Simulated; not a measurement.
**LiAlClF: two vibrations frozen in**

How does the energy of AlClFLi, SMILES [Li][Al]([F])[Cl] change over two coordinates at once? A grid of runs gives the map.

The runs use an electronic-structure code; RKS PBE0-D4/def2-TZVP.

## Step 1: The starting structure

4 atoms, charge 0, spin multiplicity 1.

Atoms are counted from 1 here; the program's logs count them from 0.

Bond lengths: Al2–F3 1.701 Å, Al2–Cl4 2.164 Å. Angles: F3–Al2–Cl4 109.4°.

Coordinates:

```xyz
4
AlClFLi
Li   -0.4210    0.4696    2.4320
Al   -0.0027   -0.0964   -0.0719
F    -0.1394   -1.6613   -0.7236
Cl    0.5631    1.2881   -1.6365
```

## Step 4: Setting up the map

- normal mode 2 (154 cm⁻¹): 15 values from −2.607 to 2.607 amu½·Å
- normal mode 4 (380 cm⁻¹): 15 values from −1.063 to 1.063 amu½·Å

Nothing else is relaxed (straight displacements along the two mass-weighted modes). Energies count from the relaxed molecule at the same level. Points are written as (first, second).

The patterns, per unit of each coordinate (Å):

```
atom      x1      y1      z1      x2      y2      z2
 Li1  -0.167   0.029  -0.034   0.050  -0.075  -0.304
 Al2   0.145  -0.025   0.030   0.008   0.044  -0.002
  F3  -0.082   0.014  -0.017   0.005   0.053   0.021
 Cl4  -0.034   0.006  -0.007  -0.019  -0.048   0.050
```

(The set-up runs are not shown.)

## Step 5: Grid point (0.000 amu½·Å, 0.000 amu½·Å)

input.yaml

```yaml
crystal:
  periodic: [false, false, false]
  atoms:
    - { symbol: Li, position_ang: [-0.413882, 0.491956, 2.415529] }
    - { symbol: Al, position_ang: [-0.006387, -0.122498, -0.072638] }
    - { symbol: F, position_ang: [-0.133896, -1.647103, -0.73986] }
    - { symbol: Cl, position_ang: [0.554165, 1.277635, -1.603031] }
basis:
  gaussian: { orbitals: def2-TZVP }
hamiltonian:
  xc: pbe0
  dispersion: d4
output:
  forces: true
```

Started as:

```sh
> dft run input.yaml --threads 1 --pin off --max-ram 2560MiB --backend cpu --events-out ev --progress --plain --runs-dir out
```


Before running it: what results should come out? Wanted: lowest point; highest computed point; largest force on an atom.

As calculated:

| quantity | value |
| --- | --- |
| lowest point | (0.000 amu½·Å, 0.000 amu½·Å), 0.0 kJ/mol |
| highest computed point | (−2.607 amu½·Å, −1.063 amu½·Å), 70.4 kJ/mol above the lowest |
| largest force on an atom (eV/Å) | 0.00 at (0.000 amu½·Å, 0.000 amu½·Å) to 2.34 at (−2.607 amu½·Å, −1.063 amu½·Å); 0.00 at the lowest point |
| time for the whole task | 4.5 min on 1 thread, shared host |

What this shows: The lowest computed point is at (0.000 amu½·Å, 0.000 amu½·Å), 0.0 kJ/mol from the relaxed molecule at the same level. No other kind of well shows on this grid. The highest computed point, (−2.607 amu½·Å, −1.063 amu½·Å), lies 70.4 kJ/mol above the lowest. Round the minimum the two coordinates are nearly uncoupled.

Hardware for the timed run behind this: one thread of Intel Xeon Platinum 8581C (Emerald Rapids). The machine was shared, and the program was a development build.
